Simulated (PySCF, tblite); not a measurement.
# C₅H₁₃PSe: geometry, infrared bands and NMR shifts

Aim: predict the infrared bands and NMR shifts of C₅H₁₃PSe (`CC(C)(C)C[PH2]=[Se]`).

Programs: tblite 0.8.0 and PySCF 2.14.0, with density-fitted response routines of our own. Each step states its level of theory. These are calculated values for one molecule in the gas phase, unless marked as measured. Atoms are numbered from 0 throughout.

### 1 The starting structure

20 atoms, charge 0, multiplicity 1; geometry from: force field or distance geometry start.

Bonds of the start (Å): C0–C1 1.51, C1–C2 1.49, C1–C3 1.51, C1–C4 1.50, C4–P5 1.80, P5–Se6 2.02, C0–H7 1.11, C0–H8 1.11, C0–H9 1.09, C2–H10 1.10, C2–H11 1.13, C2–H12 1.12, C3–H13 1.12, C3–H14 1.11, C3–H15 1.12, C4–H16 1.12, C4–H17 1.11, P5–H18 1.42, P5–H19 1.41.

### 2 Optimising the geometry with GFN2-xTB

The job: settings as JSON, then the geometry in Å.

```
{"job": {"kind": "relax", "xc": "GFN2-xTB", "basis": "xTB"}, "charge": 0, "multiplicity": 1}
C     -1.718700     0.218300    -0.848500
C     -0.452500     0.125500    -0.033300
C     -0.097200     1.499700     0.432200
C     -0.808100    -0.734900     1.159800
C      0.583000    -0.504500    -0.915200
P      2.188200    -0.716100    -0.138700
Se     2.543400    -0.375700     1.816700
H     -1.449100     0.814000    -1.744900
H     -2.529800     0.693900    -0.251600
H     -1.977600    -0.798900    -1.153000
H      0.636900     1.974700    -0.236700
H     -1.030600     2.133400     0.361500
H      0.205000     1.506000     1.510000
H     -1.253300    -0.068600     1.936900
H      0.045900    -1.307200     1.568400
H     -1.617700    -1.433800     0.833200
H      0.242700    -1.483100    -1.340700
H      0.719700     0.187400    -1.777100
H      3.069100     0.260700    -0.669900
H      2.695500    -1.979900    -0.512100
```

Command:

```console
OMP_NUM_THREADS=1 python probes_run.py task.json out
```

One launch serves the whole session: the jobs run in the order shown.

The program printed:

```text
step      E/eV     max force
  0    -626.71206    2.129
  1    -626.98656    1.139
  2    -627.11030    0.793
  3    -627.20238    0.826
  4    -627.31642    0.581
  5    -627.35802    0.363
  6    -627.38231    0.343
  7    -627.40264    0.361
  8    -627.41817    0.335
  9    -627.43065    0.223
 10    -627.43895    0.183
 11    -627.44541    0.192
 12    -627.45188    0.191
 13    -627.45809    0.191
 14    -627.46338    0.200
 15    -627.46781    0.184
 16    -627.47186    0.155
 17    -627.47594    0.174
 18    -627.48028    0.159
 19    -627.48528    0.221
 20    -627.49141    0.221
 21    -627.49868    0.281
 22    -627.50630    0.315
 23    -627.51334    0.228
 24    -627.51962    0.278
 25    -627.52553    0.228
 26    -627.53196    0.234
 27    -627.54042    0.261
 28    -627.55169    0.267
 29    -627.56369    0.286
 30    -627.57372    0.218
 31    -627.58107    0.217
 32    -627.58612    0.184
 33    -627.58954    0.237
 34    -627.59236    0.189
 35    -627.59617    0.122
 36    -627.59907    0.112
 37    -627.60198    0.157
 38    -627.60502    0.160
 39    -627.60780    0.137
 40    -627.61087    0.130
 41    -627.61480    0.186
 42    -627.61986    0.266
 43    -627.62564    0.235
 44    -627.63105    0.195
 45    -627.63573    0.176
 46    -627.64075    0.233
 47    -627.64706    0.305
 48    -627.65378    0.274
 49    -627.65945    0.149
 50    -627.66389    0.253
 51    -627.66859    0.198
 52    -627.67412    0.196
 53    -627.67996    0.161
 54    -627.68536    0.160
 55    -627.68951    0.148
 56    -627.69235    0.116
 57    -627.69458    0.101
 58    -627.69687    0.094
 59    -627.69894    0.083
 60    -627.69982    0.074
 61    -627.70098    0.077
 62    -627.70221    0.072
 63    -627.70365    0.067
 64    -627.70483    0.065
 65    -627.70574    0.068
 66    -627.70645    0.058
 67    -627.70709    0.051
 68    -627.70766    0.057
 69    -627.70809    0.043
 70    -627.70836    0.030
 71    -627.70855    0.027
 72    -627.70873    0.034
 73    -627.70893    0.037
 74    -627.70913    0.029
 75    -627.70931    0.028
 76    -627.70948    0.034
 77    -627.70962    0.037
 78    -627.70970    0.021
 79    -627.70974    0.013
 80    -627.70976    0.010
 81    -627.70979    0.017
 82    -627.70982    0.019
 83    -627.70985    0.012
 84    -627.70987    0.008
```

Step by step: (not every step is listed)

| step | energy from step 0 (eV) | largest force (eV/Å) |
| --- | --- | --- |
| 0 | 0.0000 | 2.1291 |
| 1 | -0.2745 | 1.1390 |
| 2 | -0.3982 | 0.7929 |
| 3 | -0.4903 | 0.8255 |
| 4 | -0.6044 | 0.5813 |
| 5 | -0.6460 | 0.3627 |
| 6 | -0.6703 | 0.3427 |
| 7 | -0.6906 | 0.3611 |
| 8 | -0.7061 | 0.3351 |
| 15 | -0.7558 | 0.1837 |
| 22 | -0.7942 | 0.3146 |
| 29 | -0.8516 | 0.2861 |
| 36 | -0.8870 | 0.1116 |
| 43 | -0.9136 | 0.2346 |
| 50 | -0.9518 | 0.2533 |
| 57 | -0.9825 | 0.1015 |
| 64 | -0.9928 | 0.0652 |
| 71 | -0.9965 | 0.0274 |
| 78 | -0.9976 | 0.0211 |
| 79 | -0.9977 | 0.0127 |
| 80 | -0.9977 | 0.0100 |
| 81 | -0.9977 | 0.0171 |
| 82 | -0.9978 | 0.0192 |
| 83 | -0.9978 | 0.0124 |
| 84 | -0.9978 | 0.0077 |

Close pairs (by a distance rule), those that changed most:

| bond | before (Å) | after (Å) | change (Å) |
| --- | --- | --- | --- |
| P5–Se6 | 2.016 | 2.072 | +0.056 |
| C4–P5 | 1.796 | 1.840 | +0.044 |
| C2–H11 | 1.130 | 1.087 | -0.043 |
| C1–C4 | 1.499 | 1.538 | +0.039 |
| C1–C2 | 1.494 | 1.527 | +0.033 |
| C3–H15 | 1.118 | 1.088 | -0.030 |
| C3–H13 | 1.116 | 1.087 | -0.029 |
| C2–H12 | 1.119 | 1.092 | -0.027 |

The next job starts from the end point, and lists it.

### 3 Infrared spectrum with GFN2-xTB

The job: settings as JSON, then the geometry in Å.

```
{"job": {"kind": "ir", "xc": "GFN2-xTB", "basis": "xTB"}, "charge": 0, "multiplicity": 1}
C     -1.719668     0.275210    -0.984909
C     -0.532337     0.104077    -0.031890
C      0.009923     1.473368     0.371564
C     -0.981364    -0.658151     1.213840
C      0.563963    -0.688898    -0.762405
P      2.255592    -0.558563    -0.050321
Se     2.693902    -1.114004     1.897059
H     -1.439023     0.867637    -1.853800
H     -2.536983     0.781093    -0.476897
H     -2.078969    -0.692424    -1.329006
H      0.367623     2.023149    -0.498266
H     -0.766698     2.062597     0.853263
H      0.832407     1.354607     1.080341
H     -1.726079    -0.084046     1.760054
H     -0.137452    -0.839031     1.874841
H     -1.418812    -1.617073     0.943531
H      0.315406    -1.756137    -0.772199
H      0.651504    -0.351428    -1.800192
H      2.679498     0.714015    -0.426138
H      2.962421    -1.285319    -1.011505
```

The program printed:

```text
mode    cm-1     km/mol
  1      60.2      2.01
  2     100.1      3.18
  3     136.8      0.71
  4     196.4      0.94
  5     215.9      2.28
  6     252.2      1.10
  7     288.2      1.29
  8     306.1      1.67
  9     328.3      2.10
 10     392.2      2.38
 11     411.5      0.78
 12     436.5      1.52
 13     494.7      6.23
 14     535.8      3.07
 15     706.3      6.26
 16     725.7     12.43
 17     809.4     30.17
 18     839.0     21.51
 19     895.3    353.23
 20     955.9     11.52
 21     962.1      0.17
 22     966.7      0.57
 23     970.6      1.23
 24    1025.2     14.20
 25    1037.1     14.44
 26    1069.8    162.66
 27    1095.0     54.25
 28    1182.0     13.83
 29    1255.3     33.60
 30    1271.9      7.10
 31    1281.0      6.70
 32    1400.8      9.66
 33    1408.3      7.50
 34    1410.7      1.34
 35    1429.8      5.64
 36    1477.5      0.89
 37    1484.7      0.97
 38    1488.3      0.32
 39    1502.2      3.10
 40    1505.1      4.13
 41    1505.8      2.75
 42    2224.7    181.64
 43    2255.8    232.99
 44    2921.0     12.43
 45    2928.9     12.86
 46    2977.2     40.45
 47    3010.4     20.54
 48    3024.4     35.47
 49    3029.8      9.08
 50    3032.9     39.32
 51    3038.9      8.92
 52    3040.3     18.39
 53    3046.1     37.43
 54    3046.2     36.95
```

The strongest bands and the atoms that carry them (share of the mass-weighted mode):

| cm⁻¹ | km/mol | atoms |
| --- | --- | --- |
| 895 | 353.2 | H18 32 %, H19 25 %, C4 12 %, P5 10 % |
| 1070 | 162.7 | H18 46 %, H19 45 % |
| 1095 | 54.2 | H16 31 %, H17 30 % |
| 2225 | 181.6 | H19 84 %, H18 13 % |
| 2256 | 233.0 | H18 85 %, H19 13 % |
| 2977 | 40.5 | H12 93 % |
| 3033 | 39.3 | H9 54 %, H15 20 % |
| 3046 | 37.4 | H14 43 %, H8 40 % |

### 4 Shielding tensors: PBE0/pcSseg-1

Same as in step 3 but for these lines:

```diff
@@ -1,2 +1,2 @@
-{"job": {"kind": "ir", "xc": "GFN2-xTB", "basis": "xTB"}, "charge": 0, "multiplicity": 1}
+{"job": {"kind": "nmr", "xc": "PBE0", "basis": "pcSseg-1"}, "charge": 0, "multiplicity": 1}
 C     -1.719668     0.275210    -0.984909
```

Method: GIAO PBE0/pcSseg-1 NMR shielding, non-relativistic, gas phase.

The program printed:

```text
coarse grid: 71784 points
cycle   1  E = -2940.2486069171  dE = -3.018e-01  |g| = 7.704e-01  |ddm| = 3.983e+00
cycle   2  E = -2940.2221578018  dE =  2.645e-02  |g| = 6.106e-01  |ddm| = 1.610e+00
cycle   3  E = -2940.3124094281  dE = -9.025e-02  |g| = 2.267e-01  |ddm| = 1.223e+00
cycle   4  E = -2940.3256771676  dE = -1.327e-02  |g| = 5.248e-02  |ddm| = 3.670e-01
cycle   5  E = -2940.3261238637  dE = -4.467e-04  |g| = 1.501e-02  |ddm| = 8.057e-02
cycle   6  E = -2940.3261918509  dE = -6.799e-05  |g| = 3.122e-03  |ddm| = 2.823e-02
cycle   7  E = -2940.3261941161  dE = -2.265e-06  |g| = 1.106e-03  |ddm| = 4.136e-03
final grid: 150880 points
cycle   8  E = -2940.3261785171  dE = -3.310e-08  |g| = 1.302e-03  |ddm| = 3.510e-03
cycle   9  E = -2940.3261782972  dE =  2.199e-07  |g| = 1.623e-03  |ddm| = 2.583e-03
cycle  10  E = -2940.3261789112  dE = -6.140e-07  |g| = 1.044e-04  |ddm| = 1.469e-03
cycle  11  E = -2940.3261789136  dE = -2.384e-09  |g| = 1.571e-05  |ddm| = 1.177e-04
cycle  12  E = -2940.3261789136  dE = -6.548e-11  |g| = 3.511e-06  |ddm| = 1.737e-05
converged SCF energy = -2940.3261789136

GIAO shielding tensors (ppm)
atom      isotropic    diamagn.    paramagn.     s11        s22        s33       span
  0 C      150.879     247.768     -96.890    127.875    138.375    186.385     58.510
  1 C      154.794     244.148     -89.354    148.193    156.365    159.824     11.630
  2 C      158.007     250.211     -92.204    144.052    148.435    181.533     37.481
  3 C      156.076     248.246     -92.169    137.476    149.047    181.707     44.231
  4 C      142.046     257.597    -115.551    127.767    138.843    159.526     31.759
  5 P      374.363     963.678    -589.315    276.022    316.819    530.249    254.227
  6 Se    2347.275    3001.188    -653.914   2103.754   2341.528   2596.543    492.789
  7 H       30.920      31.490      -0.569     27.043     28.433     37.284     10.241
  8 H       30.668      31.132      -0.464     26.849     27.935     37.221     10.372
  9 H       30.590      31.295      -0.704     26.790     28.236     36.745      9.955
 10 H       30.807      32.637      -1.830     27.293     28.398     36.729      9.436
 11 H       30.636      31.873      -1.238     26.858     28.029     37.019     10.161
 12 H       29.580      31.854      -2.274     23.438     30.530     34.772     11.334
 13 H       30.947      31.635      -0.687     27.244     28.133     37.465     10.221
 14 H       28.554      30.829      -2.275     20.488     29.017     36.156     15.669
 15 H       30.919      31.796      -0.876     27.592     28.290     36.875      9.283
 16 H       29.908      33.238      -3.330     26.226     28.927     34.570      8.344
 17 H       30.118      33.734      -3.615     25.127     30.275     34.953      9.826
 18 H       24.682      28.135      -3.453     18.344     23.344     32.358     14.014
 19 H       24.777      26.394      -1.618     17.681     22.909     33.740     16.059
```

Wall time 2.6 min (1 thread, shared host).

The references, computed at this level on geometries of the same kind, shield at (ppm): 1H TMS 31.72, 13C TMS 186.9, 31P H3PO4 318.4, 77Se Me2Se 1758. Their shielding less the atom's gives the shift. The references are single molecules in the gas phase, so shifts against H2O, NH3, PH3, H3PO4 or CFCl3 are not on the usual liquid scales and can be off by tens of ppm. Atoms listed in one row are averaged.

| atoms | environment | σ (ppm) | δ (ppm) |
| --- | --- | --- | --- |
| C4 | sp3 CH2 bonded to P | 142.0 | 44.9 |
| C1 | quaternary sp3 carbon | 154.8 | 32.1 |
| C0, C2, C3 | methyl carbon | 155.0 | 31.9 |
| H18, H19 | hydrogen on a phosphorus bonded to C, Se | 24.73 | 6.99 |
| H16, H17 | hydrogen on an sp3 CH2 bonded to P | 30.01 | 1.70 |
| H7, H8, H9, H10, H11 and 4 more | hydrogen on a methyl carbon | 30.40 | 1.31 |
| P5 | phosphorus bonded to C, Se, 2 H | 374.4 | -56.0 |
| Se6 | selenium bonded to P | 2347 | -589 |

The run also stored atomic charges by several schemes (e):

| atoms | Mulliken | IAO | Hirshfeld | ESP fit |
| --- | --- | --- | --- | --- |
| C0, C2, C3 | -0.16 | -0.42 | -0.12 | -0.51 |
| C1 | -0.62 | 0.06 | 0.03 | 0.52 |
| C4 | -0.35 | -0.47 | -0.10 | -0.12 |
| P5 | 0.36 | 0.74 | 0.28 | -0.25 |
| Se6 | -0.45 | -0.54 | -0.28 | -0.25 |

Mayer bond orders: C0–C1 1.03, C1–C2 1.01, C1–C3 1.01, C1–C4 0.96, C4–P5 0.92, P5–Se6 1.51.

The fields below are evaluated on a grid from the run's orbitals.

Frontier orbitals at PBE0/pcSseg-1, with the share of their density that lies nearest to each atom:

| orbital | energy (eV) | lies on |
| --- | --- | --- |
| HOMO | -6.17 | Se6 76 % |
| LUMO | 0.31 | Se6 33 %; P5 23 %; H18 22 % |

ELF in a plane through or near 8 of the atoms.

Ten even steps from '0' (0.00) to '9' (1.00):
```
0000000000000000000000000000
0000000000000000000000000000
0000011232100000000000000000
0001345665201430023100000000
0024676787306983489710000000
0257735538319997899940000000
0368726717318994799920000000
0268852145202562476200000000
0035557887400379820034100000
0001236131644633443799720000
0000124293877852786999940000
0000146221875875843899730000
0000356532367411576643100000
0000133210179720799820000000
0000000000189710899940000000
0000000000036200599810000000
0000000000000000033100000000
0000000000000000000000000000
0000000000000000000000000000
0000000000000000000000000000
```
The map spans 11.4 Å across and 9.3 Å up, centred on the molecule. Atoms in the plane (x, y in Å): C0 (1.8, -0.8), C1 (0.5, 0.0), P5 (-2.3, -0.2), Se6 (-3.0, 1.8), H7 (1.7, -1.8), H8 (2.7, -0.3), H13 (1.5, 1.9), H14 (-0.2, 2.0).

log10 of the density (e/Å³) in the same plane.

Ten even steps from '0' (-4.0) to '9' (3.8):
```
0000000000000000000000000000
0000111111100000000000000000
0012222322211121111100000000
0122333333222332222210000000
1223444444333443333321000000
1233456654334554554321000000
1234457754334555554321000000
1233455554334455544321100000
1223444554433455543332210000
0123344565444456544443221000
0122334595545556555554321000
0012334555445555556554321000
0012334444444444455443221000
0011233333344433455432210000
0001222222334333344432110000
0000111111222222333321000000
0000000001111111222211000000
0000000000000000111100000000
0000000000000000000000000000
0000000000000000000000000000
```
The map spans 11.4 Å across and 9.3 Å up, centred on the molecule. Atoms in the plane (x, y in Å): C0 (1.8, -0.8), C1 (0.5, 0.0), P5 (-2.3, -0.2), Se6 (-3.0, 1.8), H7 (1.7, -1.8), H8 (2.7, -0.3), H13 (1.5, 1.9), H14 (-0.2, 2.0).

On the surface of density 0.002 e/bohr³ the electrostatic potential runs from -1.23 V near Se6 to 1.32 V near H17.

### 5 Outcome

```
                                                               quantity                 value
                              strongest single infrared mode (GFN2-xTB)  895 cm⁻¹, 353 km/mol
                                           zero-point energy (GFN2-xTB)        104.9 kcal/mol
13C shifts against TMS (PBE0/pcSseg-1, means over atoms taken as alike)  44.9, 32.1, 31.9 ppm
 1H shifts against TMS (PBE0/pcSseg-1, means over atoms taken as alike)  6.99, 1.70, 1.31 ppm
                               31P shifts against H3PO4 (PBE0/pcSseg-1)             -56.0 ppm
                              77Se shifts against Me2Se (PBE0/pcSseg-1)              -589 ppm
                                  surface potential, least and greatest    -1.23 V and 1.32 V
```

**Reading.** Over 84 steps the energy fell by 0.998 eV; of the close pairs, P5–Se6 changed most, 2.016 to 2.072 Å. No mode is imaginary among the 54: a minimum at this level. The strongest single mode, at 895 cm⁻¹, is carried by H18, H19, C4, P5. GFN2-xTB is a fitted tight-binding method: band positions and strengths are rough. Its intensities can rank the bands wrongly. At PBE0/pcSseg-1: The largest span, 493 ppm, is at Se6, where the paramagnetic term is -654 ppm. Spin-orbit coupling is left out, which matters for shieldings and couplings at and beside the heavy atoms.
